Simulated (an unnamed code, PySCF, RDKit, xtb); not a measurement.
# Sn2GeH6: from the formula to a structure, part 2 of 2

Task: start from the formula Sn2GeH6, draw up candidate structures, narrow them down in stages, and characterise the one that lies lowest at 298.15 K.

xtb, the unnamed code and PySCF; isolated molecules. The steps go on from the part before.

## Step 12: c801a at CCSD(T)/def2-SVP

Contents of input.yaml:

```yaml
basis:
  gaussian:
    orbitals: def2-SVP
crystal:
  periodic: [false, false, false]
  atoms:
    - {symbol: Ge, position_ang: [0.686684, 0.834522, 0.857729]}
    - {symbol: Sn, position_ang: [-0.022885, 3.426001, 0.461614]}
    - {symbol: Sn, position_ang: [-0.968385, 0.728602, -1.129925]}
    - {symbol: H, position_ang: [-1.495354, 2.980642, 1.361491]}
    - {symbol: H, position_ang: [0.129034, -0.028877, 2.004219]}
    - {symbol: H, position_ang: [2.035039, 0.256909, 0.382919]}
    - {symbol: H, position_ang: [-1.018935, 2.602229, -1.164829]}
    - {symbol: H, position_ang: [-2.637259, 0.394899, -0.962010]}
    - {symbol: H, position_ang: [-0.467580, 0.535177, -2.757947]}
magnetization:
  spin_polarized: false
  initial_magnetization: 0
correlation:
  method: ccsd_t
  frozen_orbitals: {Ge: 9, Sn: 4, H: 0}
```

Launch:

```sh
$ dft run input.yaml --threads 2 --pin off --max-ram 4350MiB --events-out events.jsonl --progress --plain --runs-dir runs
```

Log, shortened:

```text
Warning: RAYON_NUM_THREADS=2 ignored (pool sized by the plan → 2); use --threads N
Functional definition: HF
  name "HF"
[...]
1304 factors; integrals over basis functions are off by at most 1.3e-3 eV
[...]
mean field -68171.27269281 eV, -2505.2480633125 hartree, gradient 1.2e-6 eV, S^2 0.000000; 0 other end points of the search recorded, 0 dependent functions left out
17 core orbitals not correlated: weight in the atoms' cores, before any rotation towards them, 1.000 or more for the frozen orbitals, at most 0.000 for the correlated occupied ones
reference -68171.27269281 eV, -2505.2480633125 hartree; 24, 24 occupied and 73, 73 virtual orbitals, 1304 factors
second order -12.50887545 eV of doubles, -0.00000000 eV of singles
cycle   1  -13.08931490 eV  change   -5.8e-1 eV  update   1.1e-1
[...]
cycle   9  -13.71490015 eV  change   -1.1e-5 eV  update   4.4e-5
perturbative correction -0.46902352 eV, -0.0172362965 hartree
Total energy: -68185.45661648 eV, -2505.7693128933 hartree
```

It took 13 s on 2 threads of Intel Xeon 6975P-C (Granite Rapids), shared host; peak memory 0.66 GiB.

For c317a, c521a, c708a the log finds that unrestricted Hartree-Fock orbitals lie lower, a sign to watch the closed-shell reference there.

## Step 13: The ranking

Energies in kcal/mol from c521a; G adds the thermal terms to the CCSD(T)/def2-SVP + MP2/def2-TZVPP - MP2/def2-SVP energy.

```csv
label,SMILES,spin,PBE0-D3(BJ)/def2-SVP,HF/def2-SVP,MP2/def2-SVP,CCSD(T)/def2-SVP + MP2/def2-TZVPP - MP2/def2-SVP,G,share at equilibrium,T1
c521a,[GeH3][SnH2][SnH],singlet,0.0,0.0,0.0,0.0,0.0,64.5 %,0.010
c317a,[GeH3][Sn][SnH3],singlet,-0.3,0.9,0.0,0.1,0.4,31.8 %,0.011
c801a,[H]1[SnH][GeH2][SnH2]1 ‡,singlet,-0.3,11.0,2.0,-0.2,1.8,3.3 %,0.011
c708a,[GeH3][SnH]=[SnH2],singlet,4.6,12.1,3.7,2.6,3.1,0.3 %,0.014
```

‡ marks the bonded skeleton alone, with all bonds drawn single: no Lewis structure was assigned that passes a check against the bond lengths.

Lowest found: c521a, `[GeH3][SnH2][SnH]`, a singlet of point group C1. Bond lengths: Ge1–Sn2 2.621 Å, Sn2–Sn3 2.862 Å, Ge1–H4 1.542 Å, Ge1–H5 1.542 Å, Ge1–H6 1.543 Å, Sn2–H7 1.724 Å, Sn2–H8 1.724 Å, Sn3–H9 1.782 Å. Some angles: Ge1–Sn2–Sn3 109.6°, Ge1–Sn2–H7 106.5°, Ge1–Sn2–H8 106.1°, Sn3–Sn2–H7 114.2°, Sn3–Sn2–H8 113.7°, Sn2–Ge1–H4 111.7°, Sn2–Ge1–H5 110.3°, Sn2–Ge1–H6 110.6°, Sn2–Sn3–H9 87.5°, H7–Sn2–H8 106.2°.

```xyz
9

Ge    1.1134    1.0890    0.2776
Sn   -1.2208    2.1685   -0.2271
Sn   -2.7443    0.4228   -1.9069
H     2.0190    2.0390    1.0866
H     0.9383   -0.2165    1.0786
H     1.8444    0.7392   -1.0357
H    -0.9043    3.7159   -0.9186
H    -1.9515    2.4676    1.3052
H    -2.9027   -0.6620   -0.5025
```

## Step 14: Density, orbitals and dipole (PBE0/def2-TZVPD)

Contents of input.yaml:

```yaml
crystal:
  periodic: [false, false, false]
  atoms:
    - {symbol: Ge, position_ang: [1.113361, 1.089038, 0.277643]}
    - {symbol: Sn, position_ang: [-1.220752, 2.168525, -0.227052]}
    - {symbol: Sn, position_ang: [-2.744294, 0.422824, -1.906856]}
    - {symbol: H, position_ang: [2.019042, 2.038970, 1.086601]}
    - {symbol: H, position_ang: [0.938258, -0.216517, 1.078648]}
    - {symbol: H, position_ang: [1.844375, 0.739232, -1.035662]}
    - {symbol: H, position_ang: [-0.904261, 3.715926, -0.918588]}
    - {symbol: H, position_ang: [-1.951526, 2.467556, 1.305207]}
    - {symbol: H, position_ang: [-2.902700, -0.662021, -0.502467]}
basis:
  gaussian:
    orbitals: def2-TZVPD
hamiltonian:
  xc: pbe0
output:
  forces: true
  orbitals: {seedname: orbitals}
```

Launch:

```sh
$ dft run input.yaml --threads 2 --pin off --max-ram 4350MiB --events-out events.jsonl --progress --plain --runs-dir runs
```

Log, shortened:

```text
Warning: RAYON_NUM_THREADS=2 ignored (pool sized by the plan → 2); use --threads N
Functional definition: PBE0
  name "PBE0"
[...]
1708 factors; their error is unknown
[...]
mean field -68271.66088738 eV, -2508.9372614174 hartree, gradient 3.4e-5 eV, S^2 0.000000; 0 other end points of the search recorded, 0 dependent functions left out
[...]
reference -68271.66093417 eV, -2508.9372631369 hartree; 41, 41 occupied and 179, 179 virtual orbitals, 1708 factors
[...]
Atom 4 at     0.938258    -0.216517     1.078648 Å, force     0.009966     0.033130    -0.019026 eV/Å
Atom 5 at     1.844375     0.739232    -1.035662 Å, force    -0.012542     0.008284     0.034791 eV/Å
Atom 6 at    -0.904261     3.715926    -0.918588 Å, force    -0.017833    -0.063600     0.037732 eV/Å
Atom 7 at    -1.951526     2.467556     1.305207 Å, force     0.033428    -0.002334    -0.074099 eV/Å
Atom 8 at    -2.902700    -0.662021    -0.502467 Å, force     0.006474     0.058772    -0.079746 eV/Å
Dipole moment:    -0.209292    -0.110297    -0.254215 e Å
```

It took 6.3 s on 2 threads of Intel Xeon 6975P-C (Granite Rapids), shared host; peak memory 0.81 GiB.

## Step 15: Frequencies after a tight-binding relaxation (GFN2-xTB)

Contents of start.xyz:

```xyz
9
c521a
Ge     1.113361     1.089038     0.277643
Sn    -1.220752     2.168525    -0.227052
Sn    -2.744294     0.422824    -1.906856
H      2.019042     2.038970     1.086601
H      0.938258    -0.216517     1.078648
H      1.844375     0.739232    -1.035662
H     -0.904261     3.715926    -0.918588
H     -1.951526     2.467556     1.305207
H     -2.902700    -0.662021    -0.502467
```

Launch:

```sh
$ xtb start.xyz --gfn 2 --ohess tight
```

Log, shortened:

```text
[...]
         ::                     SUMMARY                     ::
         :::::::::::::::::::::::::::::::::::::::::::::::::::::
         :: total energy              -9.207367349555 Eh    ::
         :: gradient norm              0.000572010048 Eh/a0 ::
         :: HOMO-LUMO gap              1.930737080777 eV    ::
         ::.................................................::
         :: SCC energy                -9.236821812781 Eh    ::
         :: -> isotropic ES           -0.003833900539 Eh    ::
         :: -> anisotropic ES          0.005605100997 Eh    ::
         :: -> anisotropic XC         -0.000477106032 Eh    ::
         :: -> dispersion             -0.006488697728 Eh    ::
         :: repulsion energy           0.029454463226 Eh    ::
         :: add. restraining           0.000000000000 Eh    ::
         :: total charge              -0.000000000000 e     ::
         :::::::::::::::::::::::::::::::::::::::::::::::::::::
[...]
          | TOTAL ENERGY               -9.207367349553 Eh   |
          | TOTAL ENTHALPY             -9.159520464451 Eh   |
          | TOTAL FREE ENERGY          -9.206476201837 Eh   |
          | GRADIENT NORM               0.000572022688 Eh/α |
[...]
```

## Step 16: Electronic excitations (TD-PBE0/def2-SVPD)

An in-house driver calls PySCF's response routines at TD-PBE0/def2-SVPD; it has no typed input.

Log:

```text
coarse grid: 38304 points
cycle   1  E = -2500.1962400107  dE = -3.868e+01  |g| = 4.204e+00  |ddm| = 1.470e+01
cycle   2  E = -2311.6754732944  dE =  1.885e+02  |g| = 1.419e+01  |ddm| = 1.835e+02
cycle   3  E = -2506.2937249275  dE = -1.946e+02  |g| = 1.695e+00  |ddm| = 1.791e+02
cycle   4  E = -2500.9371621997  dE =  5.357e+00  |g| = 3.021e+00  |ddm| = 1.410e+01
cycle   5  E = -2508.6081436332  dE = -7.671e+00  |g| = 3.582e-01  |ddm| = 5.656e+00
cycle   6  E = -2508.6296248220  dE = -2.148e-02  |g| = 2.251e-01  |ddm| = 9.817e-01
cycle   7  E = -2508.6603905979  dE = -3.077e-02  |g| = 5.187e-02  |ddm| = 4.749e-01
cycle   8  E = -2508.6620406639  dE = -1.650e-03  |g| = 3.019e-02  |ddm| = 1.927e-01
cycle   9  E = -2508.6623257458  dE = -2.851e-04  |g| = 6.112e-03  |ddm| = 4.483e-02
cycle  10  E = -2508.6623347102  dE = -8.964e-06  |g| = 1.305e-03  |ddm| = 1.170e-02
final grid: 73360 points
cycle  11  E = -2508.6623997324  dE = -2.225e-07  |g| = 1.377e-03  |ddm| = 5.386e-03
cycle  12  E = -2508.6623996051  dE =  1.272e-07  |g| = 1.545e-03  |ddm| = 4.833e-03
cycle  13  E = -2508.6624003245  dE = -7.193e-07  |g| = 5.583e-05  |ddm| = 2.642e-03
cycle  14  E = -2508.6624003264  dE = -1.972e-09  |g| = 2.111e-05  |ddm| = 1.579e-04
cycle  15  E = -2508.6624003268  dE = -4.125e-10  |g| = 8.818e-06  |ddm| = 8.445e-05
converged SCF energy = -2508.6624003268

Static polarisability (au): isotropic 139.998, principal 109.509 123.141 187.343

Singlet excitations
state   eV       nm        f      main configurations
  1   1.7887    693.2   0.00174   H->L 0.99
  2   3.0523    406.2   0.00644   H-1->L 0.87, H-2->L 0.12
  3   3.6056    343.9   0.03058   H-2->L 0.86, H-1->L 0.11
  4   4.4688    277.4   0.00146   H-3->L 0.98
  5   5.0627    244.9   0.45523   H->L+1 0.76, H->L+2 0.14
  6   5.2455    236.4   0.29514   H->L+2 0.76, H->L+1 0.09
  7   5.4401    227.9   0.00784   H-5->L 0.81, H->L+3 0.15
  8   5.4676    226.8   0.05284   H->L+3 0.69, H-5->L 0.16

Triplet excitations (Tamm-Dancoff, eV): 1.0945 2.4309 3.3406
```

The roots found:

```csv
excited state,energy (eV),strength
1,1.789,0.0017
2,3.052,0.0064
3,3.606,0.0306
4,4.469,0.0015
5,5.063,0.4552
6,5.245,0.2951
7,5.440,0.0078
8,5.468,0.0528
```

## Step 17: The cation at the same geometry (PBE0/def2-TZVPD)

Changes to input.yaml since step 14:

```diff
@@ -13,8 +13,5 @@
 basis:
-  gaussian:
-    orbitals: def2-TZVPD
-hamiltonian:
-  xc: pbe0
-output:
-  forces: true
-  orbitals: {seedname: orbitals}
+  gaussian: {orbitals: def2-TZVPD}
+total_charge: 1
+magnetization: {spin_polarized: true, initial_magnetization: 1}
+hamiltonian: {xc: pbe0}
```

Launch:

```sh
$ dft run input.yaml --threads 2 --pin off --max-ram 4350MiB --events-out events.jsonl --progress --plain --runs-dir runs
```

Log, shortened:

```text
Warning: RAYON_NUM_THREADS=2 ignored (pool sized by the plan → 2); use --threads N
Functional definition: PBE0
  name "PBE0"
[...]
1708 factors; their error is unknown
[...]
mean field -68263.67918772 eV, -2508.6439393650 hartree, gradient 2.7e-5 eV, S^2 0.758191; 0 other end points of the search recorded, 0 dependent functions left out
reference -68263.67923633 eV, -2508.6439411516 hartree; 41, 40 occupied and 179, 180 virtual orbitals, 1708 factors
Total energy: -68263.67923633 eV, -2508.6439411516 hartree
```

It took 9.3 s on 2 threads of Intel Xeon 6975P-C (Granite Rapids), shared host; peak memory 1 GiB.

Difference from the parent: 7.98 eV.

## Step 18: The anion at the same geometry (PBE0/def2-TZVPD)

Changes to input.yaml since step 17:

```diff
@@ -13,5 +13,11 @@
 basis:
-  gaussian: {orbitals: def2-TZVPD}
-total_charge: 1
-magnetization: {spin_polarized: true, initial_magnetization: 1}
-hamiltonian: {xc: pbe0}
+  gaussian:
+    orbitals: def2-TZVPD
+total_charge: -1
+magnetization:
+  spin_polarized: true
+  initial_magnetization: 1
+hamiltonian:
+  xc: {name: PBE0}
+scf:
+  lower_state_search: "off"
```

Launch:

```sh
$ dft run input.yaml --threads 2 --pin off --max-ram 4350MiB --events-out events.jsonl --progress --plain --runs-dir runs
```

Log, shortened:

```text
Warning: RAYON_NUM_THREADS=2 ignored (pool sized by the plan → 2); use --threads N
Functional definition: PBE0
  name "PBE0"
[...]
1708 factors; their error is unknown
[...]
mean field -68273.48791508 eV, -2509.0044034469 hartree, gradient 7.8e-6 eV, S^2 0.755009; 0 other end points of the search recorded, 0 dependent functions left out
reference -68273.48796439 eV, -2509.0044052592 hartree; 42, 41 occupied and 178, 179 virtual orbitals, 1708 factors
Total energy: -68273.48796439 eV, -2509.0044052592 hartree
Checks for a lower state left out: stability, starts, cluster_reference, orbital_swaps, neighbouring_geometries, increment
```

Run time: 6.3 s. Hardware: 2 threads of Intel Xeon 6975P-C (Granite Rapids), shared host; peak memory 0.9 GiB.

Parent less the species with the added electron: 1.83 eV.

## Step 19: The triplet at the same geometry (PBE0/def2-TZVPD)

Changes to input.yaml since step 18:

```diff
@@ -1 +1,3 @@
+basis:
+  gaussian: {orbitals: def2-TZVPD}
 crystal:
@@ -12,12 +14,3 @@
     - {symbol: H, position_ang: [-2.902700, -0.662021, -0.502467]}
-basis:
-  gaussian:
-    orbitals: def2-TZVPD
-total_charge: -1
-magnetization:
-  spin_polarized: true
-  initial_magnetization: 1
-hamiltonian:
-  xc: {name: PBE0}
-scf:
-  lower_state_search: "off"
+magnetization: {spin_polarized: true, initial_magnetization: 2}
+hamiltonian: {xc: {name: PBE0}}
```

Launch:

```sh
$ dft run input.yaml --threads 2 --pin off --max-ram 4350MiB --events-out events.jsonl --progress --plain --runs-dir runs
```

Log, shortened:

```text
Warning: RAYON_NUM_THREADS=2 ignored (pool sized by the plan → 2); use --threads N
Functional definition: PBE0
  name "PBE0"
[...]
1708 factors; their error is unknown
[...]
mean field -68270.50978651 eV, -2508.8949592408 hartree, gradient 4.4e-5 eV, S^2 2.006046; 2 other end points of the search recorded, 0 dependent functions left out
reference -68270.50983514 eV, -2508.8949610279 hartree; 42, 40 occupied and 178, 180 virtual orbitals, 1708 factors
Total energy: -68270.50983514 eV, -2508.8949610279 hartree
```

Run time: 11 s. Hardware: 2 threads of Intel Xeon 6975P-C (Granite Rapids), shared host; peak memory 1 GiB.

It lies 1.15 eV above the singlet.

## Step 20: Outcome

What follows sums up all 2 parts.

| quantity | value |
| --- | --- |
| lowest structure found | [GeH3][SnH2][SnH], singlet, C1 |
| next finalist | [GeH3][Sn][SnH3], singlet, 0.4 kcal/mol higher in G |
| share at equilibrium, among the finalists | 64.5 % |
| funnel | 35 starts, 32 minima at GFN2-xTB, 19 screening runs, 2 rescued, 6 relaxed, 4 ranked |
| harmonic wavenumbers, lowest and highest (PBE0-D3(BJ)/def2-SVP) | 32 and 2149 cm⁻¹ |
| rotational constants, same geometry | 0.08513, 0.01706, 0.01445 cm⁻¹ |
| dipole moment (PBE0/def2-TZVPD) | 1.67 D |
| HOMO energy (PBE0/def2-TZVPD) | -6.33 eV |
| LUMO energy (PBE0/def2-TZVPD) | -3.35 eV |
| HOMO–LUMO gap (PBE0/def2-TZVPD) | 2.98 eV |
| lowest excitation (TD-PBE0/def2-SVPD) | 1.79 eV (f = 0.002) |
| strongest of the states computed, same level | 5.06 eV (f = 0.455) |
| lowest triplet excitation, same level, Tamm-Dancoff | 1.09 eV |
| vertical ionisation energy | 7.98 eV |
| vertical electron affinity | 1.83 eV |
| vertical triplet less singlet | +1.15 eV |

What this shows: `[GeH3][SnH2][SnH]` comes out lowest. Its margin of 0.4 kcal/mol is inside the likely error of CCSD(T)/def2-SVP + MP2/def2-TZVPP - MP2/def2-SVP with harmonic terms (about 1.5 kcal/mol), so the order of the first two is not settled. The thermal terms turn the order: in electronic energy alone `[H]1[SnH][GeH2][SnH2]1` ‡ is lowest. With modes this soft, harmonic terms can't settle so small a difference. Spin-orbit coupling, which matters for elements this heavy, is left out. Lowest found is not proven lowest: the search is finite, and each finalist counts with one conformer. Patterns outside the rules of the enumeration were met only by chance. The lowest isomer need not be the one that is made and kept in a bottle, which depends on barriers.

‡ marks the bonded skeleton alone, with all bonds drawn single: no Lewis structure was assigned that passes a check against the bond lengths.
